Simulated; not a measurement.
**Dipole-allowed lines with 68 electrons: Pa²³⁺**

The task here is to estimate one member of a computed series from the others.

Method: scalar-relativistic Kohn-Sham, LDA (Slater exchange, Perdew-Wang correlation), spin-polarised, spherical densities, finite nucleus. Code: a radial shooting solver on a logarithmic mesh, Libxc functionals.

2 further runs of the same task are left out: 2 set aside as unsound or not needed.

### Starting point

```
species : Pa²³⁺ ([Xe] 4f14)
```

The first run:

Input:

```text
Z 91
configuration [Xe] 4f14 6s0 5d0 6p0 5f0
relativity scalar-relativistic
functional lda,pw
spin polarised
nucleus finite rms 5.6995 fm
c 137.035999084
response adiabatic LDA kernel, real frequencies
```

Started as:

```console
> python run_ks.py task.json out
```

All runs below come from this command, one after another.

Steps of the session up to this table: Pa²³⁺, [Xe] 4f14.

One of the session's tables, all rows but one given; the rest of the session is left out.

Sizes of the orbitals, from the radial functions (bohr):

```
level     <r>  outermost maximum (interpolated)  90 % within  nodes
   4d  0.3606                             0.332        0.533      1
   4f  0.3544                             0.288        0.547      0
   5s  0.6477                             0.630        0.905      4
   5p       ?                                 ?            ?      ?
   5d  0.7745                             0.750         1.10      2
   6s   1.115                              1.14         1.54      5
   5f  0.8611                             0.826         1.24      1
   6p   1.209                              1.24         1.67      4
```

Q: Estimate the row for 5p from the others.

As computed: <r>: 0.7073; outermost maximum (interpolated): 0.688; 90 % within: 0.992; nodes: 3. In the column «<r>» it lies between 5s (0.6477) and 5d (0.7745).

Timing: 3 timed runs behind this took 18 to 24 s of wall time each, on one thread (processor not recorded).
